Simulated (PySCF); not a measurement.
# C₆H₄BClF₂: runs on many settings

Aim: see how C₆H₄BClF₂ (`FB(F)c1cccc(Cl)c1`) answers to the choice of functional, basis, grid and SCF options.

Programs: PySCF 2.14.0, with density-fitted response routines of our own. Each step states its level of theory. These are calculated values for one molecule, in the gas phase or a continuum, unless marked as measured. Atoms are numbered from 0 throughout.

## (1) The starting structure

14 atoms, charge 0, multiplicity 1; geometry from: GFN2-xTB.

Bonds of the start (Å): F0–B1 1.32, B1–F2 1.32, B1–C3 1.56, C3–C4 1.40, C4–C5 1.38, C5–C6 1.38, C6–C7 1.39, C7–Cl8 1.73, C7–C9 1.38, C9–C3 1.40, C4–H10 1.08, C5–H11 1.08, C6–H12 1.08, C9–H13 1.08.

## (2) Nuclear shieldings: B97-D/def2-SVP

What the job is given:

```
{"job": {"kind": "nmr", "xc": "B97-D", "basis": "def2-SVP", "pop": false, "scf": {"damp": 0.2, "conv": 1e-11}}, "charge": 0, "multiplicity": 1}
F      3.129742     1.102013    -0.106466
B      2.418123     0.029190     0.178771
F      3.137431    -1.006968     0.565570
C      0.866347    -0.014874     0.070559
C      0.155675    -1.178701     0.383464
C     -1.222924    -1.214799     0.287465
C     -1.925695    -0.094036    -0.121693
C     -1.229391     1.064496    -0.435139
Cl    -2.098626     2.466611    -0.948023
C      0.149723     1.112632    -0.343150
H      0.700970    -2.053297     0.702937
H     -1.758940    -2.119334     0.531508
H     -3.001755    -0.113358    -0.198172
H      0.678643     2.019952    -0.589796
```

With the program's defaults for keys left out, this is: GIAO B97-D/def2-SVP NMR shielding, non-relativistic, gas phase.

Started as:

```bash
$ OMP_NUM_THREADS=1 python probes_run.py task.json out
```

The driver reads the jobs from task.json and runs them one after another.

Log:

```text
damping 0.20 in the first 6 cycles
final grid: 134904 points
cycle   1  E = -915.0352319153  dE =  1.310e+00  |g| = 7.907e-01  |ddm| = 5.402e+00
cycle   2  E = -915.0146808160  dE =  2.055e-02  |g| = 8.902e-01  |ddm| = 1.496e+00
cycle   3  E = -914.9529385402  dE =  6.174e-02  |g| = 1.025e+00  |ddm| = 1.604e+00
cycle   4  E = -914.7351638554  dE =  2.178e-01  |g| = 1.406e+00  |ddm| = 2.218e+00
cycle   5  E = -914.1328419080  dE =  6.023e-01  |g| = 1.993e+00  |ddm| = 3.335e+00
cycle   6  E = -903.8329850919  dE =  1.030e+01  |g| = 5.900e+00  |ddm| = 1.082e+01
cycle   7  E = -822.2421535066  dE =  8.159e+01  |g| = 1.220e+01  |ddm| = 8.365e+01
cycle   8  E = -912.2110581074  dE = -8.997e+01  |g| = 3.343e+00  |ddm| = 8.367e+01
cycle   9  E = -909.4846410143  dE =  2.726e+00  |g| = 3.756e+00  |ddm| = 7.653e+00
cycle  10  E = -914.8230170719  dE = -5.338e+00  |g| = 1.062e+00  |ddm| = 5.529e+00
cycle  11  E = -915.0492864117  dE = -2.263e-01  |g| = 6.357e-01  |ddm| = 2.645e+00
cycle  12  E = -915.1493260313  dE = -1.000e-01  |g| = 1.715e-01  |ddm| = 7.683e-01
cycle  13  E = -915.1536251997  dE = -4.299e-03  |g| = 1.091e-01  |ddm| = 3.012e-01
cycle  14  E = -915.1569545481  dE = -3.329e-03  |g| = 2.299e-02  |ddm| = 1.632e-01
cycle  15  E = -915.1570751250  dE = -1.206e-04  |g| = 1.309e-02  |ddm| = 4.783e-02
cycle  16  E = -915.1571228701  dE = -4.775e-05  |g| = 2.421e-03  |ddm| = 1.611e-02
cycle  17  E = -915.1571237389  dE = -8.688e-07  |g| = 1.636e-03  |ddm| = 3.441e-03
cycle  18  E = -915.1571242247  dE = -4.858e-07  |g| = 1.779e-04  |ddm| = 1.525e-03
cycle  19  E = -915.1571242322  dE = -7.479e-09  |g| = 6.714e-05  |ddm| = 3.621e-04
cycle  20  E = -915.1571242332  dE = -1.029e-09  |g| = 3.196e-05  |ddm| = 9.877e-05
cycle  21  E = -915.1571242334  dE = -2.001e-10  |g| = 5.728e-06  |ddm| = 3.696e-05
cycle  22  E = -915.1571242334  dE = -4.547e-12  |g| = 2.888e-06  |ddm| = 9.138e-06
converged SCF energy = -915.1571242334

GIAO shielding tensors (ppm)
atom      isotropic    diamagn.    paramagn.     s11        s22        s33       span
  0 F      277.885     462.877    -184.992    124.193    308.977    400.486    276.293
  1 B       86.914     207.707    -120.793     79.130     86.896     94.717     15.586
  2 F      277.482     462.633    -185.151    123.008    309.020    400.419    277.411
  3 C       72.388     250.399    -178.011     -8.778     34.376    191.565    200.343
  4 C       65.339     251.633    -186.294    -34.449     45.238    185.228    219.677
  5 C       70.557     251.224    -180.667    -22.482     54.296    179.856    202.338
  6 C       66.214     246.366    -180.152    -19.994     52.521    166.115    186.109
  7 C       54.813     261.389    -206.576    -22.810     58.043    129.206    152.015
  8 Cl     733.596    1145.551    -411.955    583.704    630.756    986.328    402.624
  9 C       62.672     248.929    -186.257    -28.330     49.946    166.401    194.731
 10 H       24.404      33.342      -8.939     20.829     23.483     28.900      8.071
 11 H       24.765      31.020      -6.256     21.484     24.991     27.820      6.336
 12 H       24.625      30.684      -6.060     20.775     23.582     29.517      8.743
 13 H       24.256      33.177      -8.921     19.640     22.360     30.770     11.130
```

It took 87 s on 1 thread of Arm Neoverse N1, shared host; peak memory 0.8 GiB.

Shifts follow as δ = σ(reference) − σ, with reference shieldings (ppm) from runs at the same level and on the same kind of geometry: 1H TMS 31.91, 13C TMS 191.0, 19F CFCl3 187.7. The references are single molecules in the gas phase, so shifts against H2O, NH3, PH3, H3PO4 or CFCl3 are not on the usual liquid scales and can be off by tens of ppm. Atoms listed in one row are averaged.

```
 atoms                       environment  σ (ppm)  δ (ppm)
    C7  aromatic carbon bearing chlorine     54.8    136.2
    C9                       aromatic CH     62.7    128.3
    C4                       aromatic CH     65.3    125.6
    C6                       aromatic CH     66.2    124.8
    C5                       aromatic CH     70.6    120.4
    C3       substituted aromatic carbon     72.4    118.6
   H13        hydrogen on an aromatic CH    24.26     7.66
   H10        hydrogen on an aromatic CH    24.40     7.51
   H12        hydrogen on an aromatic CH    24.62     7.29
   H11        hydrogen on an aromatic CH    24.76     7.15
F0, F2              fluorine bonded to B    277.7    -90.0
    B1            boron bonded to C, 2 F     86.9        –
   Cl8              chlorine bonded to C      734        –
```

Ring of atoms C3, C4, C5, C6, C7, C9: NICS(0) -8.5, NICS(1) -10.5, NICS(1)zz -26.0 ppm (means of both faces).

Orbitals, density, ELF and potential are computed afterwards from the orbital file.

Frontier orbitals at B97-D/def2-SVP, with the share of their density that lies nearest to each atom:

```
orbital  energy (eV)                                                  lies on
   HOMO        -6.26                Cl8 31 %; C4, C7 about 18 % each; C9 11 %
   LUMO        -2.33  B1 19 %; C3, C6 about 18 % each; C4, C9 about 10 % each
```

ELF in a plane through or near 14 of the atoms.

Ten even steps from ' ' (0.00) to '@' (1.00):
```
                                                        
                                                        
                                ..====--::..            
                      ::--      ++%%%%%%**==::          
                    ==@@@@%%::  ++%%++..++%%++::        
          ::--==::  --@@@@@@##  ::##--++::@@##==        
        ==##%%%%**    @@@@@@##====##%%++%%%%##--        
      ..**%%++**##..  --**==::%%==::##++++++--          
        --**%%%%==--++**%%----%%::::##--                
          ..::..%%++@@==::**--..==%%==++@@@@@@**        
      ..==**##==  ##%%::--**::  ----@@++@@@@@@%%..      
      --##%%::##==..::####==++**++@@##**@@@@@@##        
      ..++%%%%%%--  ::##--====##**::++..  ..::          
        ..==**++..  %%@@@@**++****@@%%==                
                  ==@@@@@@**....@@@@@@@@--              
                  ==@@@@@@--    %%@@@@@@==              
                    ..--..      --##%%==                
                                                        
                                                        
                                                        
```
The map spans 11.7 Å across and 10.1 Å up, centred on the molecule. Atoms in the plane (x, y in Å): F0 (-3.0, 1.3), B1 (-2.4, 0.2), F2 (-3.2, -0.9), C3 (-0.9, 0.0), C4 (-0.3, -1.2), C5 (1.1, -1.3), C6 (1.9, -0.2), C7 (1.3, 1.0), Cl8 (2.3, 2.5), C9 (-0.1, 1.2), H10 (-0.9, -2.1), H11 (1.6, -2.3), H12 (3.0, -0.3), H13 (-0.5, 2.2).

log10 of the density (e/Å³) in the same plane.

Ten even steps from ' ' (-4.0) to '@' (2.2):
```
                                                        
                                ..::::::::::..          
                      ........::----======--::..        
                  ..::::----::--==++++++++==--::..      
        ..::----::::--==========++****##**++==--::      
      ..--========--==++**++++==++**##@@##**++--::      
    ..--==**####++====++******++**********++==--::      
    ..--++**@@%%**++==++**%%##****##****++====--..      
    ..--==**####**++++****##******##**++====--::..      
    ..--==++++##@@****%%##**++++**********++==--::..    
    ::--++************####**++++++**@@##****++--::..    
    ::==++##%%##**++++********************++==--::      
    ::--++**##**++==++**##%%****%%##**++==----::..      
    ..::==++++++====++****************++--::::..        
        ::::--------++****++==++++****==--::..          
            ....::--========--====++++==--..            
                ....::::::::::::------::::..            
                      ......  ..........                
                                                        
                                                        
```
The map spans 11.7 Å across and 10.1 Å up, centred on the molecule. Atoms in the plane (x, y in Å): F0 (-3.0, 1.3), B1 (-2.4, 0.2), F2 (-3.2, -0.9), C3 (-0.9, 0.0), C4 (-0.3, -1.2), C5 (1.1, -1.3), C6 (1.9, -0.2), C7 (1.3, 1.0), Cl8 (2.3, 2.5), C9 (-0.1, 1.2), H10 (-0.9, -2.1), H11 (1.6, -2.3), H12 (3.0, -0.3), H13 (-0.5, 2.2).

On the surface of density 0.002 e/bohr³ the electrostatic potential runs from -0.67 V near F0 to 1.35 V near B1.

## (3) J couplings: KT3/ANO-RCC-VDZP

Same as in step 2 but for these lines:

```diff
@@ -1,2 +1,2 @@
-{"job": {"kind": "nmr", "xc": "B97-D", "basis": "def2-SVP", "pop": false, "scf": {"damp": 0.2, "conv": 1e-11}}, "charge": 0, "multiplicity": 1}
+{"job": {"kind": "j", "xc": "KT3", "basis": "ANO-RCC-VDZP", "scf": {"conv": 1e-08}}, "charge": 0, "multiplicity": 1}
 F      3.129742     1.102013    -0.106466
```

Method: KT3/ANO-RCC-VDZP indirect spin-spin coupling, non-relativistic, gas phase.

Log:

```text
final grid: 134904 points
cycle   1  E = -925.3077155935  dE =  1.509e+00  |g| = 8.549e-01  |ddm| = 5.631e+00
cycle   2  E = -925.0082951593  dE =  2.994e-01  |g| = 1.561e+00  |ddm| = 1.617e+00
cycle   3  E = -925.4505092219  dE = -4.422e-01  |g| = 1.459e-01  |ddm| = 1.085e+00
cycle   4  E = -925.4553377305  dE = -4.829e-03  |g| = 6.980e-02  |ddm| = 2.388e-01
cycle   5  E = -925.4565132035  dE = -1.175e-03  |g| = 3.007e-02  |ddm| = 1.085e-01
cycle   6  E = -925.4567481263  dE = -2.349e-04  |g| = 8.656e-03  |ddm| = 4.070e-02
cycle   7  E = -925.4567679189  dE = -1.979e-05  |g| = 2.369e-03  |ddm| = 1.214e-02
cycle   8  E = -925.4567694880  dE = -1.569e-06  |g| = 7.046e-04  |ddm| = 3.718e-03
cycle   9  E = -925.4567695949  dE = -1.069e-07  |g| = 4.296e-04  |ddm| = 1.350e-03
cycle  10  E = -925.4567696485  dE = -5.367e-08  |g| = 7.427e-05  |ddm| = 5.448e-04
cycle  11  E = -925.4567696494  dE = -8.463e-10  |g| = 4.987e-05  |ddm| = 1.160e-04
converged SCF energy = -925.4567696494

Indirect spin-spin couplings (Hz)
  i      j    bonds     total        FC       PSO       DSO        SD
  0 F    1 B    1    201.670   252.242   -52.098     1.100     0.427
  0 F    2 F    2    -44.369   186.596  -237.377    -0.817     7.229
  0 F    3 C    2     34.305    36.852    -3.083     0.067     0.469
  0 F    4 C    3     11.336     5.736     3.843    -0.235     1.991
  0 F    5 C    4      2.199     2.031     0.540    -0.217    -0.156
  0 F    6 C    5      1.857     0.994     0.047    -0.176     0.992
  0 F    7 C    4     -2.097    -1.474    -0.089    -0.095    -0.439
  0 F    9 C    3     -1.212    -1.672    -0.661     0.142     0.979
  0 F   10 H    4     -0.410    -0.331     1.102    -1.036    -0.145
  0 F   11 H    5      2.144     2.213     0.891    -0.973     0.013
  0 F   12 H    6     -0.843    -0.602     0.640    -0.884     0.002
  0 F   13 H    4      0.624     0.819    -1.255     1.311    -0.251
  1 B    2 F    1    203.707   254.152   -51.956     1.098     0.412
  1 B    3 C    1    152.916   153.764    -1.521     0.464     0.209
  1 B    4 C    2    -11.299   -11.579     0.041     0.086     0.153
  1 B    5 C    3      3.459     3.465     0.051    -0.037    -0.021
  1 B    6 C    4     -0.510    -0.613     0.016    -0.035     0.121
  1 B    7 C    3      4.756     4.735     0.060    -0.013    -0.025
  1 B    9 C    2    -10.064   -10.316     0.021     0.098     0.134
  1 B   10 H    3      5.267     5.241    -0.268     0.308    -0.014
  1 B   11 H    4      1.471     1.519     0.204    -0.250    -0.001
  1 B   13 H    3      6.031     5.981    -0.276     0.342    -0.015
  2 F    3 C    2     33.827    36.311    -2.961     0.067     0.410
  2 F    4 C    3     -0.631    -1.079    -0.670     0.112     1.006
  2 F    5 C    4     -1.754    -1.138    -0.042    -0.147    -0.427
  2 F    6 C    5      1.786     0.835     0.093    -0.172     1.031
  2 F    7 C    4      3.227     3.227     0.430    -0.168    -0.262
  2 F    9 C    3     10.882     5.635     3.614    -0.217     1.851
  2 F   10 H    4      0.660     0.956    -1.246     1.206    -0.256
  2 F   11 H    5      0.302     0.526     0.406    -0.580    -0.050
  2 F   12 H    6     -0.879    -0.615     0.606    -0.852    -0.017
  3 C   10 H    2      8.018     9.171    -1.004    -0.148         -
  3 C   11 H    3     10.641    10.863     0.208    -0.430         -
  3 C   12 H    4     -1.323    -1.226     0.272    -0.369         -
  3 C   13 H    2      7.259     8.352    -0.976    -0.117         -
  4 C   10 H    1    148.800   147.764     0.043     0.992         -
  4 C   11 H    2      7.044     8.258    -0.908    -0.307         -
  4 C   12 H    3     10.884    11.087     0.261    -0.463         -
  4 C   13 H    3     10.388    10.645     0.175    -0.433         -
  5 C   10 H    2      8.544     9.715    -0.881    -0.290         -
  5 C   11 H    1    142.928   141.769     0.254     0.905         -
  5 C   12 H    2      6.178     7.308    -0.829    -0.301         -
  5 C   13 H    4     -1.707    -1.614     0.306    -0.399         -
  6 C   10 H    3     11.662    11.861     0.255    -0.455         -
  6 C   11 H    2      7.485     8.648    -0.874    -0.290         -
  6 C   12 H    1    151.985   150.856     0.131     0.999         -
  6 C   13 H    3      7.820     7.966     0.304    -0.450         -
  7 C   10 H    4     -2.567    -2.551     0.318    -0.335         -
  7 C   11 H    3     14.507    14.635     0.277    -0.405         -
  7 C   12 H    2      0.341     1.260    -0.791    -0.128         -
  7 C   13 H    2      1.592     2.505    -0.824    -0.089         -
  9 C   10 H    3     10.792    11.044     0.180    -0.433         -
  9 C   11 H    4     -1.987    -1.841     0.253    -0.398         -
  9 C   12 H    3      7.491     7.633     0.317    -0.458         -
  9 C   13 H    1    160.784   159.681    -0.013     1.115         -
 10 H   11 H    3      8.164     8.248     0.187    -0.271         -
 10 H   12 H    4      0.879     1.329     1.281    -1.731         -
 10 H   13 H    4      0.776     1.250     1.305    -1.778         -
 11 H   12 H    3      9.230     9.261     0.266    -0.297         -
 11 H   13 H    5      0.510     1.010     1.282    -1.782         -
 12 H   13 H    4      2.603     3.157     1.324    -1.877         -
```

Wall time 2.5 min (1 thread of Arm Neoverse N1, shared host); peak memory 0.72 GiB.

The basis is not made for couplings: without tight functions at the nuclei these values are rough.

A choice of the couplings up to four bonds, sorted by the number of bonds, with means over like pairs; isotopes 11B, 13C, 19F, 1H:

```
   pair  bonds  J (Hz)  Fermi contact (Hz)  dihedral (°)
  F0–B1      1   202.7               253.2             –
 C9–H13      1   160.8               159.7             –
  B1–C3      1   152.9               153.8             –
 C6–H12      1   152.0               150.9             –
 C4–H10      1   148.8               147.8             –
 C5–H11      1   142.9               141.8             –
  F0–F2      2   -44.4               186.6             –
  F0–C3      2    34.1                36.6             –
  B1–C4      2   -11.3               -11.6             –
  B1–C9      2   -10.1               -10.3             –
 C5–H10      2     8.5                 9.7             –
 C3–H10      2     8.0                 9.2             –
 C6–H11      2     7.5                 8.6             –
 C3–H13      2     7.3                 8.4             –
 C4–H11      2     7.0                 8.3             –
 C7–H11      3    14.5                14.6          -180
 C6–H10      3    11.7                11.9           180
 C4–H12      3    10.9                11.1          -180
 C9–H10      3    10.8                11.0           180
 C3–H11      3    10.6                10.9           180
 C4–H13      3    10.4                10.6          -180
H11–H12      3     9.2                 9.3             0
H10–H11      3     8.2                 8.2             0
 C6–H13      3     7.8                 8.0          -180
H12–H13      4     2.6                 3.2             –
 C7–H10      4    -2.6                -2.6             –
 C9–H11      4    -2.0                -1.8             –
 C5–H13      4    -1.7                -1.6             –
 B1–H11      4     1.5                 1.5             –
 C3–H12      4    -1.3                -1.2             –
```

The spin-dipole term was solved for some atoms only; pairs without it lack that part.

The response was solved for the nuclei of B, F, H alone, so couplings that need other nuclei can be missing.

Quadrupole couplings from the field gradients of the same density:

```
atom  isotope  eQq/h (MHz)     η
 Cl8     35Cl        -65.4  0.10
  B1      11B        2.982  0.78
```

Shifts (B97-D/def2-SVP, unscaled) and these couplings together give the proton spectrum at 600 MHz below. Couplings to quadrupolar nuclei are left out.

1H NMR δ 7.66 (d, J = 2.6 Hz, 1H), 7.51 (d, J = 8.2 Hz, 1H), 7.29 (dd, J = 9.2, 2.6 Hz, 1H), 7.15 (ddt, J = 9.2, 8.2, 1.2 Hz, 1H).

## (4) Nuclear shieldings: KT2/pcSseg-1 in chloroform

Same as in step 3 but for these lines:

```diff
@@ -1,2 +1,2 @@
-{"job": {"kind": "j", "xc": "KT3", "basis": "ANO-RCC-VDZP", "scf": {"conv": 1e-08}}, "charge": 0, "multiplicity": 1}
+{"job": {"kind": "nmr", "xc": "KT2", "basis": "pcSseg-1", "solvent": "chloroform", "pop": true, "scf": {"guess": "huckel"}}, "charge": 0, "multiplicity": 1}
 F      3.129742     1.102013    -0.106466
```

Level: GIAO KT2/pcSseg-1 NMR shielding, non-relativistic, IEF-PCM chloroform.

Log:

```text
final grid: 134904 points
cycle   1  E = -911.8584424334  dE =  1.147e+01  |g| = 7.040e+00  |ddm| = 1.032e+01
cycle   2  E = -840.7021874195  dE =  7.116e+01  |g| = 1.335e+01  |ddm| = 2.984e+01
cycle   3  E = -923.8003372902  dE = -8.310e+01  |g| = 3.659e+00  |ddm| = 2.975e+01
cycle   4  E = -923.7262588587  dE =  7.408e-02  |g| = 2.655e+00  |ddm| = 5.206e+00
cycle   5  E = -926.2252362842  dE = -2.499e+00  |g| = 1.012e+00  |ddm| = 3.793e+00
cycle   6  E = -926.3848040414  dE = -1.596e-01  |g| = 6.919e-01  |ddm| = 1.596e+00
cycle   7  E = -926.5037607197  dE = -1.190e-01  |g| = 2.347e-01  |ddm| = 8.630e-01
cycle   8  E = -926.5163087904  dE = -1.255e-02  |g| = 1.131e-01  |ddm| = 3.180e-01
cycle   9  E = -926.5195776457  dE = -3.269e-03  |g| = 1.650e-02  |ddm| = 1.259e-01
cycle  10  E = -926.5196058151  dE = -2.817e-05  |g| = 1.241e-02  |ddm| = 2.768e-02
cycle  11  E = -926.5196418695  dE = -3.605e-05  |g| = 3.239e-03  |ddm| = 1.517e-02
cycle  12  E = -926.5196441366  dE = -2.267e-06  |g| = 1.329e-03  |ddm| = 4.649e-03
cycle  13  E = -926.5196446402  dE = -5.036e-07  |g| = 1.872e-04  |ddm| = 1.623e-03
cycle  14  E = -926.5196446486  dE = -8.434e-09  |g| = 7.639e-05  |ddm| = 2.674e-04
cycle  15  E = -926.5196446497  dE = -1.066e-09  |g| = 2.767e-05  |ddm| = 7.431e-05
cycle  16  E = -926.5196446498  dE = -1.471e-10  |g| = 1.089e-05  |ddm| = 4.241e-05
converged SCF energy = -926.5196446498

GIAO shielding tensors (ppm)
atom      isotropic    diamagn.    paramagn.     s11        s22        s33       span
  0 F      255.920     469.539    -213.620     95.145    301.046    371.567    276.422
  1 B       78.492     196.713    -118.221     71.197     77.815     86.464     15.267
  2 F      255.173     469.297    -214.124     93.864    301.034    370.621    276.757
  3 C       64.413     257.413    -193.000    -20.629     35.640    178.228    198.857
  4 C       55.760     253.070    -197.310    -48.534     37.435    178.379    226.913
  5 C       60.097     254.083    -193.986    -38.306     47.648    170.951    209.257
  6 C       54.525     249.454    -194.929    -36.180     44.506    155.248    191.428
  7 C       49.067     257.068    -208.001    -38.149     66.246    119.105    157.254
  8 Cl     702.659    1148.097    -445.438    546.716    566.418    994.842    448.127
  9 C       53.022     250.041    -197.019    -40.016     43.929    155.153    195.169
 10 H       23.794      31.809      -8.015     19.962     23.681     27.740      7.779
 11 H       24.004      29.833      -5.829     20.392     25.153     26.467      6.075
 12 H       23.885      30.094      -6.209     19.816     23.471     28.367      8.550
 13 H       23.705      31.518      -7.813     18.806     22.481     29.828     11.022
```

It took 66 s on 1 thread of Arm Neoverse N1, shared host; peak memory 0.91 GiB.

Key values: δ C7 137.1, C9 133.2, C6 131.7, C4 130.4, H13 7.90, H10 7.81 ppm.

[end of part 1 of 2]
